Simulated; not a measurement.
# Sc2BN: what a guessed cell relaxes into, part 2 of 3

The task: take a trial cell of Sc2BN to zero force and stress.

DFT PBE, scalar-relativistic, plane waves, PAW. The steps go on from the part before.

## Step 4: A loose first relaxation

Contents of input.yaml:

```yaml
crystal:
  lattice:
    - [5.01895459, 0.0, 0.0]
    - [0.0, 5.01895459, 0.0]
    - [0.0, 0.0, 4.99565169]
  atoms:
    - { symbol: Sc, position: [0.0, 0.0, 0.0] }
    - { symbol: Sc, position: [0.5, 0.5, 0.0] }
    - { symbol: Sc, position: [0.0, 0.0, 0.5] }
    - { symbol: Sc, position: [0.5, 0.5, 0.5] }
    - { symbol: B, position: [0.5, 0.0, 0.55026727] }
    - { symbol: B, position: [0.0, 0.5, 0.44973273] }
    - { symbol: "N", position: [0.5, 0.0, 0.04817984], spin: 1.0 }
    - { symbol: "N", position: [0.0, 0.5, 0.95182016], spin: 1.0 }
basis:
  ecutwfc: 420
kpoints:
  mp_grid: { grid: [4, 4, 4] }
hamiltonian:
  xc: pbe
scf:
  occupations: { method: gaussian, width: 0.1 }
  lower_state_search: "off"
output:
  forces: true
  stress: true
  eigenvalues: true
  populations: true
magnetization:
  spin_polarized: true
relax:
  adjacent_minimum: "off"
  f_tol: 0.04
  max_steps: 70
  cell: { stress_tol: 0.4 }
```

Started as:

```
> dft run input.yaml --threads 1 --pin off --max-ram 2560MiB --backend cpu --events-out ev --progress --plain --runs-dir out
```

Standard output:

```text
Warning: RAYON_NUM_THREADS=1 ignored (pool sized by the plan → 1); use --threads N
Engine: dft, x86_64-unknown-linux-gnu
Pseudopotentials: kind: paw
Pseudopotential: Sc, paw, valence charge 11, recommended cutoff 420 eV (normal), Sc.paw
Pseudopotential: B, paw, valence charge 3, recommended cutoff 420 eV (normal), B.paw
Pseudopotential: N, paw, valence charge 5, recommended cutoff 420 eV (normal), N.paw
Functional definition: PBE
  parameter kappa = 0.804
  parameter beta = 0.06672455060314922
  exchange = pbe_x(kappa = kappa, mu = beta*pi^2/3)
  correlation = pbe_c(beta = beta)
Crystal: 8 atoms, lattice volume = 125.840 Å³
Basis set: ecut = 420 eV, 2517 PW (Γ), exchange–correlation on 72×72×72 points (8 copies of the dense FFT grid, shifted against one another)
Bands: 39, of which v1, the nominal top of the filled ones, is band 30 counted from 1 (29 counted from 0)
Symmetry: 16 space group operations
Space group: P4/nmm (ITA 129), of the structure as read, at distance tolerance 5.0e-5 Å
Magnetic group: BNS 129.411 (UNI 1071), of the structure as read, at distance tolerance 5.0e-5 Å
k-points: 18 of 64
Non-local potential: Sc, projectors of the file, l = 0: 3, l = 1: 2, l = 2: 3, l = 3: 1
Non-local potential: B, projectors of the file, l = 0: 2, l = 1: 2, l = 2: 1
Non-local potential: N, projectors of the file, l = 0: 2, l = 1: 2, l = 2: 1
PAW form: soft (Blöchl's): semilocal exchange-correlation on the pseudo side does not see the compensation charge
PAW one-centre angular grid: Sc, 590 points (default); XC on 64 Gauss nodes
PAW one-centre angular grid: B, 110 points (default); XC on 64 Gauss nodes
PAW one-centre angular grid: N, 110 points (default); XC on 64 Gauss nodes
Initial density: superposition of atomic densities (chi_scale 0.1, normalization cell, long waves kept (reshape's long-wave potential 0.04 eV rms))
Starting moments: Σ|m| = 2 μB on 2 of 8 sites
Initial wavefunctions: pseudopotential atomic-orbital guess
Functional: x = pbe(κ = 0.804, μ = 0.2195149727645171), c = pbe(β = 0.06672455060314922)
SCF iter   1: F=—  HF=-9622.915288 eV  |F-HF|=—  |Δ(HF+E_count)|=         —  Δρ=8.86e-2 (↑8.86e-2 ↓6.78e-2)  dr2=7.01e1  dr2_m=2.01e-1  M=1.559 μB ∫|m|=1.685 μB  β_m=0.30  ethr=3.10e-3  ⟨swp⟩=4.7  Hψ=5385  notcnv=0
preconditioner: auto → Kerker (q_TF=auto, 2.411 Å⁻¹)  [metal: Δε(μ)=0.010 eV  Ē_g=4.881 eV  σ=0.100 eV  W_gap=0.05  n_scr=26 (ndim 8)  ℏωp=17.5 eV  f_vac=0.000  D(μ)=7.63/eV (n_scr^D=80)]
spin=Collinear: Kerker preconditioning applied to the charge; magnetization (m = ρ↑ − ρ↓) channel mixes plain (no charge-response kernel on spin).
SCF iter   2: F=—  HF=-9617.118561 eV  |F-HF|=—  |Δ(HF+E_count)|=    5.80e0  Δρ=3.16e-2 (↑2.11e-2 ↓3.16e-2)  dr2=3.88e0  dr2_m=2.35e-1  M=0.732 μB ∫|m|=1.148 μB  β_m=0.30  ethr=3.10e-3  ⟨swp⟩=3.8  Hψ=3199  notcnv=0  defer=98
SCF iter   3: F=—  HF=-9616.853670 eV  |F-HF|=—  |Δ(HF+E_count)|=   2.65e-1  Δρ=1.82e-2 (↑1.63e-2 ↓1.82e-2)  dr2=1.24e0  dr2_m=1.34e-1  M=0.913 μB ∫|m|=1.148 μB  β_m=0.30  ethr=3.10e-3  ⟨swp⟩=2.1  Hψ=2104  notcnv=0  defer=94
SCF iter   4: F=—  HF=-9616.764470 eV  |F-HF|=—  |Δ(HF+E_count)|=   8.92e-2  Δρ=1.27e-2 (↑1.27e-2 ↓1.11e-2)  dr2=4.10e-1  dr2_m=9.13e-2  M=0.988 μB ∫|m|=1.159 μB  β_m=0.30  ethr=2.07e-3  ⟨swp⟩=2.1  Hψ=1586  notcnv=0  defer=98
SCF iter   5: F=—  HF=-9616.766450 eV  |F-HF|=—  |Δ(HF+E_count)|=   1.98e-3  Δρ=1.18e-2 (↑7.83e-3 ↓1.18e-2)  dr2=2.77e-1  dr2_m=7.18e-2  M=0.785 μB ∫|m|=1.010 μB  β_m=0.30  ethr=6.83e-4  ⟨swp⟩=3.0  Hψ=2429  notcnv=0  defer=101
SCF iter   6: F=—  HF=-9616.767037 eV  |F-HF|=—  |Δ(HF+E_count)|=   5.87e-4  Δρ=7.81e-3 (↑7.81e-3 ↓5.73e-3)  dr2=3.16e-2  dr2_m=4.58e-2  M=0.947 μB ∫|m|=1.084 μB  β_m=0.30  ethr=4.62e-4  ⟨swp⟩=2.0  Hψ=1972  notcnv=0  defer=101
SCF iter   7: F=—  HF=-9616.783803 eV  |F-HF|=—  |Δ(HF+E_count)|=   1.68e-2  Δρ=5.88e-3 (↑5.00e-3 ↓5.88e-3)  dr2=1.70e-2  dr2_m=3.23e-2  M=0.966 μB ∫|m|=1.086 μB  β_m=0.30  ethr=5.27e-5  ⟨swp⟩=2.0  Hψ=1737  notcnv=0  defer=100
Mixer restart at iter 7: flushing history
spin-set hold released at iteration 7 (site moments contracting): the magnetisation degrees of freedom join the quasi-Newton model from the next iteration; the mixer history was flushed
SCF iter   8: F=—  HF=-9616.794164 eV  |F-HF|=—  |Δ(HF+E_count)|=   1.04e-2  Δρ=4.82e-3 (↑4.82e-3 ↓4.58e-3)  dr2=8.19e-4  dr2_m=2.53e-2  M=1.080 μB ∫|m|=1.171 μB  β_m=0.65  ethr=2.83e-5  ⟨swp⟩=1.7  Hψ=1542  notcnv=0  defer=100
SCF iter   9: F=—  HF=-9616.820303 eV  |F-HF|=—  |Δ(HF+E_count)|=   2.61e-2  Δρ=4.45e-3 (↑3.89e-3 ↓4.45e-3)  dr2=1.55e-3  dr2_m=1.99e-2  M=1.365 μB ∫|m|=1.414 μB  β_m=0.82  ethr=1.37e-6  ⟨swp⟩=2.7  Hψ=2589  notcnv=0  defer=100
SCF iter  10: F=—  HF=-9616.856243 eV  |F-HF|=—  |Δ(HF+E_count)|=   3.59e-2  Δρ=4.63e-3 (↑4.63e-3 ↓3.72e-3)  dr2=3.55e-3  dr2_m=1.98e-2  M=1.741 μB ∫|m|=1.764 μB  β_m=0.91  ethr=1.37e-6  ⟨swp⟩=2.8  Hψ=2665  notcnv=0  defer=100
SCF iter  11: F=—  HF=-9616.891834 eV  |F-HF|=—  |Δ(HF+E_count)|=   3.56e-2  Δρ=2.55e-3 (↑1.62e-3 ↓2.55e-3)  dr2=3.74e-3  dr2_m=4.63e-3  M=1.939 μB ∫|m|=1.954 μB  β_m=0.96  ethr=1.37e-6  ⟨swp⟩=2.9  Hψ=2792  notcnv=0  defer=100
SCF iter  12: F=—  HF=-9616.897710 eV  |F-HF|=—  |Δ(HF+E_count)|=   5.88e-3  Δρ=1.66e-3 (↑1.65e-3 ↓1.66e-3)  dr2=3.03e-3  dr2_m=2.71e-3  M=2.054 μB ∫|m|=2.063 μB  β_m=0.96  ethr=1.37e-6  ⟨swp⟩=3.0  Hψ=2772  notcnv=0  defer=101
SCF iter  13: F=—  HF=-9616.897708 eV  |F-HF|=—  |Δ(HF+E_count)|=   1.91e-6  Δρ=1.64e-3 (↑1.64e-3 ↓1.44e-3)  dr2=1.76e-3  dr2_m=2.51e-3  M=2.057 μB ∫|m|=2.064 μB  β_m=0.98  ethr=1.37e-6  ⟨swp⟩=2.5  Hψ=2343  notcnv=0  defer=100
SCF iter  14: F=—  HF=-9616.900955 eV  |F-HF|=—  |Δ(HF+E_count)|=   3.25e-3  Δρ=3.64e-4 (↑3.64e-4 ↓3.46e-4)  dr2=2.87e-4  dr2_m=9.94e-5  M=2.022 μB ∫|m|=2.027 μB  β_m=0.97  ethr=1.37e-6  ⟨swp⟩=2.1  Hψ=2360  notcnv=0  defer=100
SCF iter  15: F=—  HF=-9616.900624 eV  |F-HF|=—  |Δ(HF+E_count)|=   3.30e-4  Δρ=5.34e-4 (↑5.34e-4 ↓5.15e-4)  dr2=3.80e-5  dr2_m=3.13e-4  M=2.003 μB ∫|m|=2.007 μB  β_m=0.95  ethr=4.79e-7  ⟨swp⟩=2.2  Hψ=2355  notcnv=0  defer=100
SCF iter  16: F=—  HF=-9616.901108 eV  |F-HF|=—  |Δ(HF+E_count)|=   4.84e-4  Δρ=5.70e-5 (↑3.92e-5 ↓5.70e-5)  dr2=9.77e-6  dr2_m=1.37e-6  M=2.019 μB ∫|m|=2.023 μB  β_m=0.83  ethr=6.33e-8  ⟨swp⟩=2.6  Hψ=2575  notcnv=0  defer=100
SCF iter  17: F=—  HF=-9616.901034 eV  |F-HF|=—  |Δ(HF+E_count)|=   7.39e-5  Δρ=4.45e-5 (↑4.45e-5 ↓3.31e-5)  dr2=1.38e-6  dr2_m=1.59e-6  M=2.019 μB ∫|m|=2.023 μB  β_m=0.91  ethr=1.63e-8  ⟨swp⟩=2.0  Hψ=1834  notcnv=0  defer=100
iter 18 did not close the SCF: its close was put off for a magnetic moment that had not settled (scf_convergence_deferred on its scf_iter line)
SCF iter  18: F=-9616.901036 eV  HF=-9616.901036 eV  |F-HF|=4.07e-8  |Δ(HF+E_count)|=   2.34e-6  Δρ=7.55e-6 (↑7.55e-6 ↓5.38e-6)  dr2=2.58e-8  dr2_m=4.32e-8  M=2.019 μB ∫|m|=2.023 μB  β_m=0.94  ethr=1.67e-10  ⟨swp⟩=12.6  Hψ=7452  notcnv=0
iter 19 did not close the SCF: its close was put off for a magnetic moment that had not settled (scf_convergence_deferred on its scf_iter line)
SCF iter  19: F=-9616.901036 eV  HF=-9616.901037 eV  |F-HF|=9.72e-9  |Δ(HF+E_count)|=   8.15e-8  Δρ=1.99e-6 (↑1.21e-6 ↓1.99e-6)  dr2=1.37e-8  dr2_m=9.34e-10  M=2.019 μB ∫|m|=2.023 μB  β_m=0.90  ethr=4.30e-11  ⟨swp⟩=1.8  Hψ=4141  notcnv=0
SCF iter  20: F=-9616.901037 eV  HF=-9616.901037 eV  |F-HF|=3.87e-10  |Δ(HF+E_count)|=   1.38e-9  Δρ=5.34e-7 (↑3.61e-7 ↓5.34e-7)  dr2=8.02e-10  dr2_m=4.49e-11  M=2.019 μB ∫|m|=2.023 μB  ethr=2.28e-11  ⟨swp⟩=1.1  Hψ=3251  notcnv=0
SCF 1 converged in 20 iterations: F = -9616.901037 eV  dr2 = 8.02e-10
relax step   1: F+E_penalty+E_count = -9616.90103651 eV  Δ(F+E_penalty+E_count) = +0.000e0 eV  max|allowed force component| = 9.253e-1 eV/Å  Δτ_max = 0.0000 Å  P = -10.134 GPa  Ω = 125.840 Å³  (20 SCF iters, dr2 threshold 1.00e-7 eV, accepted)
[... from here on, the SCF cycles and remarks between the steps are left out ...]
relax step   2: F+E_penalty+E_count = -9619.37445429 eV  Δ(F+E_penalty+E_count) = -2.473e0 eV  max|allowed force component| = 1.392e0 eV/Å  Δτ_max = 0.0747 Å  P = -4.849 GPa  Ω = 117.688 Å³  energy of the carried Pulay correction = +9.689e-3 eV  (12 SCF iters, dr2 threshold 8.00e-7 eV, accepted)
relax step   3: F+E_penalty+E_count = -9621.56857715 eV  Δ(F+E_penalty+E_count) = -2.194e0 eV  max|allowed force component| = 2.505e0 eV/Å  Δτ_max = 0.1605 Å  P = -1.011 GPa  Ω = 113.363 Å³  energy of the carried Pulay correction = +1.510e-2 eV  (14 SCF iters, dr2 threshold 8.00e-7 eV, accepted)
relax step   4: F+E_penalty+E_count = -9623.44423751 eV  Δ(F+E_penalty+E_count) = -1.876e0 eV  max|allowed force component| = 3.147e0 eV/Å  Δτ_max = 0.1977 Å  P = +0.446 GPa  Ω = 110.974 Å³  energy of the carried Pulay correction = +1.817e-2 eV  (17 SCF iters, dr2 threshold 8.00e-7 eV, accepted)
relax step   5: F+E_penalty+E_count = -9625.07529755 eV  Δ(F+E_penalty+E_count) = -1.631e0 eV  max|allowed force component| = 2.726e0 eV/Å  Δτ_max = 0.1951 Å  P = +0.890 GPa  Ω = 109.118 Å³  energy of the carried Pulay correction = +2.060e-2 eV  (10 SCF iters, dr2 threshold 8.00e-7 eV, accepted)
relax step   6: F+E_penalty+E_count = -9626.48862412 eV  Δ(F+E_penalty+E_count) = -1.413e0 eV  max|allowed force component| = 2.007e0 eV/Å  Δτ_max = 0.1950 Å  P = +1.191 GPa  Ω = 108.317 Å³  energy of the carried Pulay correction = +2.166e-2 eV  (10 SCF iters, dr2 threshold 8.00e-7 eV, accepted)
relax step   7: F+E_penalty+E_count = -9627.63302583 eV  Δ(F+E_penalty+E_count) = -1.144e0 eV  max|allowed force component| = 8.910e-1 eV/Å  Δτ_max = 0.1922 Å  P = +6.513 GPa  Ω = 108.843 Å³  energy of the carried Pulay correction = +2.097e-2 eV  (12 SCF iters, dr2 threshold 8.00e-7 eV, accepted)
relax step   8: F+E_penalty+E_count = -9627.84566531 eV  Δ(F+E_penalty+E_count) = -2.126e-1 eV  max|allowed force component| = 5.015e-1 eV/Å  Δτ_max = 0.1038 Å  P = +2.145 GPa  Ω = 113.508 Å³  energy of the carried Pulay correction = +1.491e-2 eV  (12 SCF iters, dr2 threshold 8.00e-7 eV, accepted)
relax step   9: F+E_penalty+E_count = -9627.82932380 eV  Δ(F+E_penalty+E_count) = +1.634e-2 eV  max|allowed force component| = 1.080e0 eV/Å  Δτ_max = 0.0597 Å  P = -0.068 GPa  Ω = 117.824 Å³  energy of the carried Pulay correction = +9.522e-3 eV  (10 SCF iters, dr2 threshold 8.00e-7 eV, rejected (line search))
relax step  10: F+E_penalty+E_count = -9627.88397283 eV  Δ(F+E_penalty+E_count) = -3.831e-2 eV  max|allowed force component| = 1.735e-1 eV/Å  Δτ_max = 0.0218 Å  P = -0.092 GPa  Ω = 115.956 Å³  energy of the carried Pulay correction = +1.183e-2 eV  (12 SCF iters, accepted)
relax step  11: F+E_penalty+E_count = -9627.89000602 eV  Δ(F+E_penalty+E_count) = -6.033e-3 eV  max|allowed force component| = 4.966e-2 eV/Å  Δτ_max = 0.0118 Å  P = -0.045 GPa  Ω = 116.427 Å³  energy of the carried Pulay correction = +1.125e-2 eV  (8 SCF iters, dr2 threshold 8.00e-7 eV, accepted)
relax step  12: F+E_penalty+E_count = -9627.89031813 eV  Δ(F+E_penalty+E_count) = -3.121e-4 eV  max|allowed force component| = 3.253e-2 eV/Å  Δτ_max = 0.0038 Å  P = +0.033 GPa  Ω = 116.274 Å³  energy of the carried Pulay correction = +1.144e-2 eV  (7 SCF iters, dr2 threshold 1.54e-7 eV, accepted)
relax step  13: F+E_penalty+E_count = -9627.98674613 eV  Δ(F+E_penalty+E_count) = -9.643e-2 eV  max|allowed force component| = 7.450e-2 eV/Å  Δτ_max = 0.0000 Å  P = +0.903 GPa  Ω = 116.274 Å³  stress off target by 2.37e0 GPa  SCF on the basis re-selected at this cell (its energy is not comparable with the rows above)  (7 SCF iters)
relax step  14: F+E_penalty+E_count = -9628.00572394 eV  Δ(F+E_penalty+E_count) = -1.898e-2 eV  max|allowed force component| = 4.381e-2 eV/Å  Δτ_max = 0.0282 Å  P = +0.221 GPa  Ω = 117.923 Å³  energy of the carried Pulay correction = -1.928e-3 eV  (9 SCF iters, dr2 threshold 8.00e-7 eV, accepted)
relax step  15: F+E_penalty+E_count = -9628.00637929 eV  Δ(F+E_penalty+E_count) = -6.554e-4 eV  max|allowed force component| = 6.915e-3 eV/Å  Δτ_max = 0.0124 Å  P = -0.046 GPa  Ω = 118.620 Å³  energy of the carried Pulay correction = -2.745e-3 eV  (8 SCF iters, dr2 threshold 5.56e-7 eV, accepted)
relax step  16: F+E_penalty+E_count = -9628.00982837 eV  Δ(F+E_penalty+E_count) = -3.449e-3 eV  max|allowed force component| = 5.011e-3 eV/Å  Δτ_max = 0.0000 Å  P = -0.008 GPa  Ω = 118.620 Å³  stress off target by 9.19e-3 GPa  SCF on the basis re-selected at this cell (its energy is not comparable with the rows above)  (4 SCF iters)
basis re-selected at this cell: Δ(F+E_penalty+E_count) = -3.449e-3 eV, ΔP = +0.038 GPa vs the last step (what re-selecting the basis moved, of the pressure what is left beyond the Pulay correction that the steps carried, after the strain that the cell walked since its last selection, with what the two solves' SCF thresholds leave and, on support functions, any second-order correction that the steps lacked; it is no measure of the basis error at this ecutwfc). This SCF's stress stands 9.19e-3 GPa from its target on what of the cell is left free (relax.cell.stress_tol is 4.00e-1 GPa) and its largest allowed force component is 5.01e-3 eV/Å (relax.f_tol is 4.00e-2 eV/Å): within both
SCF converged after 4 iterations
Magnetization: 0.0001 μB (30.0000 up, 30.0000 down)
Absolute magnetization: 0.0001 μB (∫|ρ↑−ρ↓|, with the PAW one-centre terms)
Spin contamination: 0.0000 ħ² per cell (⟨S²⟩ above its minimum at these occupations)
Per-site moments (μB) at R_I (Å): [(-1.1031012010745062e-6, 0.8953573350627863), (-1.1031012009910334e-6, 0.8953573350627863), (2.666580135920871e-5, 1.0879053993624055), (2.6665801359172958e-5, 1.0879053993624055), (-4.983263846888963e-7, 0.6201802109909004), (-4.983263846762791e-7, 0.6201802109909017), (8.105651862242745e-7, 0.6201802109909004), (8.105651861819983e-7, 0.6201802109909017)]
Free energy (F): -9628.009828 eV
Harris-Foulkes:  -9628.009828 eV  (|F-HF|=3.33e-10)
Internal energy: -9627.987516 eV  (E = F + TS)
E sigma→0 (E₀):  -9627.998672 eV
Entropy (-TS):   -0.022312 eV (-2.789 meV/atom)
Fermi energy:    9.952249 eV
--- Per-component energies (eV) ---
  E_band       = -604.661253
  E_kinetic    = 1405.966324
  E_local      = -4019.185833  (includes V_loc(G=0)·N_el)
  E_nonlocal   = 443.889210
  E_hartree    = 1410.065876
  E_xc         = -603.864820
  E_vxc        = -748.597320  (∫ρ·V_xc dr)
  E_paw        = -4233.055281  (= ΣΔE_a)
  E_vpaw       = -506.866329  (= ΣTr[D̂ρ^β])
  E_aug_tail   = 0.000231  (compensation charges beyond the density's cutoff)
  E_ewald      = -4031.803222
  E_smearing   = -0.022312  (= −TS)
  E_closure    = -0.000000  (closes the sum)
  Σ components = -9628.009828   (vs F -9628.009828, Δ=0.00e0)
--- Forces (eV/Å), atoms counted from 1 ---
  atom   1  Sc     0.00000000     0.00000000     0.00000000
  atom   2  Sc     0.00000000     0.00000000    -0.00000000
  atom   3  Sc     0.00000000     0.00000000    -0.00000000
  atom   4  Sc     0.00000000     0.00000000    -0.00000000
  atom   5  B      0.00000000     0.00000000     0.00501101
  atom   6  B      0.00000000     0.00000000    -0.00501101
  atom   7  N      0.00000000     0.00000000     0.00140929
  atom   8  N      0.00000000     0.00000000    -0.00140929
  max |Σ_I F_I| component: 7.05e-17 eV/Å
--- Stress (GPa, compression-positive) ---
       -0.009186       0.000000       0.000000
        0.000000      -0.009186       0.000000
        0.000000       0.000000      -0.005519
  P = ⅓ Tr σ = -0.0080 GPa (-0.080 kbar)
--- Band table (eV; the first three rows and the last of 36) ---
  k-point 0 ↑: bands = ["-39.6494", "-39.5640", "-38.8415", "-38.7409", "-18.4306", "-18.4306", "-18.3088", "-18.2088", "-18.0972", "-18.0972", "-17.7072", "-17.7072", "-17.5489", "-17.4506", "-17.3160", "-17.3160", "-5.8404", "-5.3708", "3.3936", "3.4132", "5.4325", "6.0880", "6.0880", "6.6058", "6.7913", "6.7913", "9.3660", "9.5608", "9.5608", "9.7084", "10.3664", "10.4858", "10.5980", "11.0145", "11.0145", "12.5498", "12.5498", "12.9770", "12.9770"]
[... 3 lines left out ...]
--- Relaxed structure (14 steps of the walk, 13 accepted, 2 SCFs on fresh bases) ---
  F+E_penalty+E_count = -9628.00982837 eV   max|allowed force component| = 5.011e-3 eV/Å   (the final SCF, on the basis selected at the relaxed cell)
  cell:  # Å, volume = 118.6201 Å³
    - [4.330238778455715, 8.348606390253812e-34, 0.0]
    - [1.4135366054256454e-33, 4.330238778455715, 0.0]
    - [0.0, 0.0, 6.326077643388166]
  atoms:
    - { symbol: Sc, position: [2.6615737527014517e-35, 7.096007635733213e-36, -1.3889867297588212e-18] }
    - { symbol: Sc, position: [0.5, 0.5, -1.3889867297588212e-18] }
    - { symbol: Sc, position: [-2.6665390258057525e-34, 8.028167397766984e-36, 0.5] }
    - { symbol: Sc, position: [0.5, 0.5, 0.5] }
    - { symbol: B, position: [0.5, 8.00527327295824e-35, 0.7380526638630531] }
    - { symbol: B, position: [2.401037441322968e-34, 0.5, 0.26194733613694704] }
    - { symbol: N, position: [0.5, 9.171117055738051e-36, -0.024285507921616753] }
    - { symbol: N, position: [2.796479286101316e-35, 0.5, 1.0242855079216164] }
--- Löwdin populations: 8 sites ---
  site symbol       q [e]    m [muB]
     0     Sc     10.2157    -0.0000
     1     Sc     10.2157    -0.0000
     2     Sc     10.2717     0.0000
     3     Sc     10.2717     0.0000
     4      B      3.7693    -0.0000
     5      B      3.7693    -0.0000
     6      N      5.6193     0.0000
     7      N      5.6193     0.0000
  spilling = 0.004134 (of n_electrons = 60.000000)
```

It took 8.2 min on 1 thread of Intel Xeon at 2.50GHz (Skylake/Cascade Lake), shared host; peak memory 0.52 GiB.

Step by step:

```csv
step,energy from step 1 (eV/cell),largest force component (eV/Å),pressure (GPa),volume (Å³)
1,0.0000,0.9253,-10.13,125.84
2,-2.4734,1.3924,-4.85,117.69
3,-4.6675,2.5045,-1.01,113.36
4,-6.5432,3.1466,0.45,110.97
5,-8.1743,2.7264,0.89,109.12
6,-9.5876,2.0068,1.19,108.32
7,-10.7320,0.8910,6.51,108.84
8,-10.9446,0.5015,2.14,113.51
9,-10.9283,1.0799,-0.07,117.82
10,-10.9829,0.1735,-0.09,115.96
11,-10.9890,0.0497,-0.05,116.43
12,-10.9893,0.0325,0.03,116.27
13,-11.0857,0.0745,0.90,116.27
14,-11.1047,0.0438,0.22,117.92
15,-11.1053,0.0069,-0.05,118.62
16,-11.1088,0.0050,-0.01,118.62
```

Step 1 is the start. Steps 13, 16 each repeat the geometry before them on a plane-wave basis chosen anew, so the energy can jump there without any move. Step 9 was tried and not accepted.

|  | before | after | change |
| --- | --- | --- | --- |
| a (Å) | 5.019 | 4.330 | -13.7 % |
| b (Å) | 5.019 | 4.330 | -13.7 % |
| c (Å) | 4.996 | 6.326 | +26.6 % |
| volume (Å³/atom) | 15.73 | 14.83 | -5.7 % |
| shortest distance (Å) | 2.487 | 1.503 | -39.6 % |
| space group (0.01 Å) | P4/nmm | P4/nmm | same |

Forces and stress were held to the start's 16 operations: a distortion of lower symmetry was not tested.

Site by site:

```tsv
atom	Löwdin electrons
Sc1	10.22
Sc2	10.22
Sc3	10.27
Sc4	10.27
B5	3.77
B6	3.77
N7	5.62
N8	5.62
```

The Löwdin counts miss 0.25 of the 60 electrons, which the atomic orbitals do not span, so they are no charges.

(Part 2 of 3 ends here.)
